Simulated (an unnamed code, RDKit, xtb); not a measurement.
# CH4FO2Si: a search for the lowest isomer

Task: start from the formula CH4FO2Si (odd number of electrons), draw up candidate structures, narrow them down in stages, and characterise the one that lies lowest at 298.15 K.

The funnel: GFN2-xTB relaxations, single points with a density functional, relaxations at B3LYP-D3(BJ)/def2-SVP, harmonic vibrations, and a last energy at a higher level. All values are calculated.

5 further runs of the same task are left out: 5 set aside as unsound or not needed.

### 1 Possible bonding patterns

All bonding patterns within simple valence rules are listed by program: one Lewis structure each, at most two rings and one unusual centre or charged pair. O–O, O–halogen and N–halogen bonds and N–N–N chains are not drawn. That gives 39 candidates.

c011 [OH2+][SiH-]O[CH]F; c019 OC(O)[SiH]F; c021 O[CH][Si-]([OH2+])F; c033 OCO[SiH]F; c035 O[C](O)[SiH2]F; c049 OC[Si](O)F; c075 [O][SiH](O)CF; c095 O[SiH]OCF; c105 [CH2]O[Si-]([OH2+])F; c126 [CH2]O[Si@H](O)F; c153 O[SiH2][C](O)F; c196 CO[Si@H]([O])F; c197 O[SiH](O)[CH]F; c217 O[Si-]([OH2+])[CH]F; c244 [O][Si@H](F)CO; c255 [O][SiH2]OCF; c262 O[C](F)[SiH-][OH2+]; c334 CO[Si](O)F; c358 [O]CO[SiH2]F; c377 O[CH][OH+][SiH-]F; c519 C[Si]([O])(O)F; c568 O[SiH2]O[CH]F; c579 [O]C(O)[SiH2]F; c615 OC(O)(F)[SiH2]; c638 [O]C[Si@H](O)F; c642 O[C](F)[OH+][SiH2-]; c667 [O][C@H](F)O[SiH3]; c685 O[SiH][C@H](O)F; c717 [CH2][OH+][Si-](O)F; c725 [O]C(O)(F)[SiH3]; c747 [O][C@H](F)[SiH2]O; c751 [O][SiH2][C@H](O)F; c782 O[SiH-][OH+][CH]F; c812 O[C](F)O[SiH3]; c864 [CH2][Si](O)(O)F; c867 O[CH][Si@H](O)F; c871 O[Si](O)CF; c881 O[C@H](F)O[SiH2]; c923 O[CH]O[SiH2]F.

Candidates are built by distance geometry, with a force field where one applies, in up to four conformers (letters a to d). 6 starts with atoms placed at random are added, to find patterns that the rules miss.

### 2 Cheap relaxation of all starts

All 128 starts are relaxed the same way. One of them, c782a (enumerated, embedded by distance geometry and MMFF94), in full:

Input file start.xyz:

```xyz
9
c782a
C      0.341200     0.336709     1.906718
F     -1.001826     0.421221     1.841062
O      0.918483     2.128130    -1.225940
O      1.130905     1.343175     1.305168
Si     1.571236     0.960655    -0.263712
H      1.185684     2.182620    -2.165581
H      3.058486     1.080418    -0.361288
H      0.603532     2.177935     1.196751
H      0.691896    -0.030894     2.850199
```

Command:

```console
xtb start.xyz --gfn 2 --opt --uhf 1
```

The log of the run, shortened:

```text
* xtb version 6.7.1
[...]
          :  # basis functions                  30          :
[...]
          :  # electrons                        31          :
[...]
          :  Hamiltonian                  GFN2-xTB          :
[...]
          :  net charge                          0          :
          :  unpaired electrons                  1          :
[...]
   *** convergence criteria satisfied after 15 iterations ***
[...]
   *** GEOMETRY OPTIMIZATION CONVERGED AFTER 56 ITERATIONS ***
[...]
   *** convergence criteria satisfied after 3 iterations ***
[...]
         ::                     SUMMARY                     ::
         :::::::::::::::::::::::::::::::::::::::::::::::::::::
         :: total energy             -18.750704741223 Eh    ::
         :: gradient norm              0.000972713637 Eh/a0 ::
         :: HOMO-LUMO gap              3.592518353030 eV    ::
         ::.................................................::
         :: SCC energy               -18.848239414887 Eh    ::
         :: -> isotropic ES            0.066471978085 Eh    ::
         :: -> anisotropic ES         -0.003220653491 Eh    ::
         :: -> anisotropic XC         -0.007425022326 Eh    ::
         :: -> dispersion             -0.004766798334 Eh    ::
         :: repulsion energy           0.097534673664 Eh    ::
         :: add. restraining           0.000000000000 Eh    ::
         :: total charge              -0.000000000000 e     ::
         :::::::::::::::::::::::::::::::::::::::::::::::::::::
[...]
        16        1.0000           -0.2997542              -8.1567 (HOMO)
        17                         -0.1677316              -4.5642 (LUMO)
[...]
          | TOTAL ENERGY              -18.750704741223 Eh   |
          | GRADIENT NORM               0.000972713637 Eh/α |
          | HOMO-LUMO GAP               3.592518353030 eV   |
           -------------------------------------------------
[...]
```

### 3 Distinct minima at GFN2-xTB

128 of the 128 relaxations converged; 37 ended on a minimum already found. 91 distinct structures remain, the lowest 22 here:

| label | start | SMILES after | spin | energy (kcal/mol) | note |
| --- | --- | --- | --- | --- | --- |
| c126c | drawn | [CH2]O[Si@H](O)F | doublet | 0.0 |  |
| c126d | drawn | [CH2]O[Si@H](O)F | doublet | 0.3 |  |
| c126a | drawn | [CH2]O[Si@H](O)F | doublet | 0.9 |  |
| c334a | drawn | CO[Si](O)F | doublet | 2.6 |  |
| c334c | drawn | CO[Si](O)F | doublet | 3.8 |  |
| c334b | drawn | CO[Si](O)F | doublet | 4.2 |  |
| c519a | drawn | [CH3][Si]([O])([OH])[F] ‡ | doublet | 8.7 |  |
| c864a | drawn | [CH2][Si](O)(O)F | doublet | 10.7 |  |
| c196b | drawn | [CH3][O][SiH]([O])[F] ‡ | doublet | 12.4 |  |
| c579b | drawn | O[CH]O[SiH2]F | doublet | 19.7 | bonds changed |
| c923b | drawn | O[CH]O[SiH2]F | doublet | 20.3 |  |
| c923d | drawn | O[CH]O[SiH2]F | doublet | 20.6 |  |
| c579a | drawn | O[CH]O[SiH2]F | doublet | 20.7 | bonds changed |
| c579c | drawn | O[CH]O[SiH2]F | doublet | 22.7 | bonds changed |
| c033a | drawn | OCO[SiH]F | doublet | 25.1 |  |
| c244c | drawn | [O][SiH]([F])[CH2][OH] ‡ | doublet | 25.1 |  |
| c033b | drawn | OCO[SiH]F | doublet | 25.3 |  |
| c033c | drawn | OCO[SiH]F | doublet | 25.3 |  |
| c923c | drawn | O[CH]O[SiH2]F | doublet | 25.4 |  |
| c244b | drawn | [O][SiH]([F])[CH2][OH] ‡ | doublet | 26.4 |  |
| c867a | drawn | O[CH][Si@H](O)F | doublet | 27.1 |  |
| c358a | drawn | [O]CO[SiH2]F | doublet | 27.4 |  |

‡ marks the bonded skeleton alone, with all bonds drawn single: no Lewis structure was assigned that passes a check against the bond lengths.

GFN2-xTB has no spin polarisation, so it can't rank spin states and is rough for open shells.

### 4 Screening with a density functional

A choice of the minima (the low ones first, few conformers of a pattern, up to a cap) and the lowest that fell apart get a single point at r2SCAN-D4/def2-SVP on the tight-binding geometry, and one at HF/STO-3G for comparison. Within 40 kcal/mol but not screened, among others: c126a, c334b, c923d, c579a, c579c, c033c, c923c, c095d, c568b, c867c and 12 more. The first, c126c:

Input file input.yaml:

```yaml
crystal:
  periodic: [false, false, false]
  atoms:
    - {symbol: C, position_ang: [-1.139142, 1.635055, -3.018010]}
    - {symbol: F, position_ang: [-0.345905, -1.394495, -1.988639]}
    - {symbol: O, position_ang: [-0.811911, 1.155510, -1.812656]}
    - {symbol: O, position_ang: [-0.249549, -0.180978, 0.351031]}
    - {symbol: Si, position_ang: [-1.014006, -0.263510, -1.054269]}
    - {symbol: H, position_ang: [-1.490728, 0.974474, -3.785672]}
    - {symbol: H, position_ang: [-0.868317, 2.654086, -3.209557]}
    - {symbol: H, position_ang: [-2.368411, -0.666338, -0.780226]}
    - {symbol: H, position_ang: [0.646734, 0.136117, 0.438721]}
basis:
  gaussian:
    orbitals: def2-SVP
magnetization:
  spin_polarized: true
  initial_magnetization: 1
hamiltonian:
  xc: r2scan
  dispersion: d4
scf:
  lower_state_search: off
```

Command:

```console
dft run input.yaml --threads 2 --pin off --max-ram 4350MiB --events-out events.jsonl --progress --plain --runs-dir runs
```

The log of the run, shortened:

```text
Warning: RAYON_NUM_THREADS=2 ignored (pool sized by the plan → 2); use --threads N
Functional definition: r2SCAN
  name "r2SCAN"
[...]
1020 factors; their error is unknown
[...]
mean field -15779.65972113 eV, -579.8917989138 hartree, gradient 6.7e-6 eV, S^2 0.755290; 0 other end points of the search recorded, 0 dependent functions left out
reference -15779.65973147 eV, -579.8917992941 hartree; 25, 24 occupied and 69, 70 virtual orbitals, 1020 factors
Total energy: -15779.70003972 eV, -579.8932805950 hartree
Checks for a lower state left out: stability, starts, cluster_reference, orbital_swaps, neighbouring_geometries, increment
```

Run time: 2.2 s. Hardware: 2 threads of Arm Neoverse V2, shared host.

Relative energies in kcal/mol, each column from its lowest structure that stays in one piece:

| label | SMILES | spin | GFN2-xTB | HF/STO-3G | r2SCAN-D4/def2-SVP |
| --- | --- | --- | --- | --- | --- |
| c864a | [CH2][Si](O)(O)F | doublet | 10.7 | 0.0 | 0.0 |
| c334a | CO[Si](O)F | doublet | 2.6 | 7.0 | 17.9 |
| c126c | [CH2]O[Si@H](O)F | doublet | 0.0 | 7.2 | 18.7 |
| c334c | CO[Si](O)F | doublet | 3.8 | 7.2 | 18.9 |
| c126d | [CH2]O[Si@H](O)F | doublet | 0.3 | 9.7 | 20.6 |
| c519a | [CH3][Si]([O])([OH])[F] ‡ | doublet | 8.7 | 15.8 | 30.0 |
| c867a | O[CH][Si@H](O)F | doublet | 27.1 | 20.4 | 35.8 |
| c867b | O[CH][Si@H](O)F | doublet | 27.4 | 22.7 | 36.5 |
| c033b | OCO[SiH]F | doublet | 25.3 | 27.5 | 52.0 |
| c033a | OCO[SiH]F | doublet | 25.1 | 27.8 | 52.3 |
| c196b | [CH3][O][SiH]([O])[F] ‡ | doublet | 12.4 | 18.2 | 53.1 |
| c579b | O[CH]O[SiH2]F | doublet | 19.7 | 23.4 | 53.6 |
| c923b | O[CH]O[SiH2]F | doublet | 20.3 | 19.8 | 54.5 |
| c358a | [O]CO[SiH2]F | doublet | 27.4 | 13.5 | 58.4 |
| c244c | [O][SiH]([F])[CH2][OH] ‡ | doublet | 25.1 | 57.6 | 64.4 |
| c244b | [O][SiH]([F])[CH2][OH] ‡ | doublet | 26.4 | 62.4 | 68.3 |
| c105a | O.[CH2]O[Si]F | doublet | 65.9 | 48.6 | 70.3 |

‡ marks the bonded skeleton alone, with all bonds drawn single: no Lewis structure was assigned that passes a check against the bond lengths.

Measured from c864a, GFN2-xTB misplaces c244b by 53 kcal/mol against r2SCAN-D4/def2-SVP, so minima dropped on its energies alone could hide the lowest isomer.

### 5 Patterns that tight binding lost

Some ordinary bonding patterns rearranged or fell apart under GFN2-xTB. Their starts are relaxed at r2SCAN-D4/def2-SVP instead (label ending in r). The first, c579ar:

Input file input.yaml:

```yaml
crystal:
  periodic: [false, false, false]
  atoms:
    - symbol: C
      position_ang: [1.669731, 1.451296, -0.227736]
    - symbol: F
      position_ang: [0.263470, 1.396952, 2.355069]
    - symbol: O
      position_ang: [1.551876, 2.692938, -0.658931]
    - symbol: O
      position_ang: [2.839107, 1.072338, -0.895211]
    - symbol: Si
      position_ang: [1.743132, 1.299784, 1.800584]
    - symbol: H
      position_ang: [0.922602, 0.693702, -0.474232]
    - symbol: H
      position_ang: [2.985462, 1.861777, -1.399769]
    - symbol: H
      position_ang: [2.587715, 2.366318, 2.390669]
    - symbol: H
      position_ang: [2.275214, -0.011580, 2.115177]
basis:
  gaussian:
    orbitals: def2-SVP
hamiltonian:
  xc: {name: r2SCAN}
  dispersion: d4
magnetization:
  spin_polarized: true
  initial_magnetization: 1
relax:
  f_tol: 0.01
```

Command:

```console
dft run input.yaml --threads 2 --pin off --max-ram 4350MiB --events-out events.jsonl --progress --plain --runs-dir runs
```

The log of the run, shortened:

```text
Warning: RAYON_NUM_THREADS=2 ignored (pool sized by the plan → 2); use --threads N
[...]
[... 2 set-up lines as earlier in the session ...]
[...]
1020 factors; their error is unknown
[...]
mean field -15776.40496212 eV, -579.7721887265 hartree, gradient 1.8e-5 eV, S^2 0.755616; 3 other end points of the search recorded, 0 dependent functions left out
[...]
reference -15776.40497170 eV, -579.7721890786 hartree; 25, 24 occupied and 69, 70 virtual orbitals, 1020 factors
[...]
Atom 4 at     1.780963     1.302230     1.649939 Å, force     0.001266    -0.004594     0.002422 eV/Å
Atom 5 at     0.876212     0.576457    -0.585768 Å, force    -0.002113    -0.004126     0.000239 eV/Å
Atom 6 at     3.300034     1.936148    -0.916730 Å, force     0.001921     0.001164    -0.001048 eV/Å
Atom 7 at     2.780680     2.338399     1.997724 Å, force     0.000040     0.000782    -0.000064 eV/Å
Atom 8 at     2.196988    -0.084240     1.981070 Å, force     0.000891     0.000729    -0.000020 eV/Å
Dipole moment:     0.361143    -0.203043     0.057690 e Å
```

It took 74 s on 2 threads of Arm Neoverse V2, shared host.

Energies at r2SCAN-D4/def2-SVP after that relaxation, from the lowest structure of the screen (which was not relaxed at this level):

| label | SMILES | spin | energy (kcal/mol) |
| --- | --- | --- | --- |
| c579ar | [O]C(O)[SiH2]F | doublet | 71.4 |

(Part 1 of 3 ends here.)
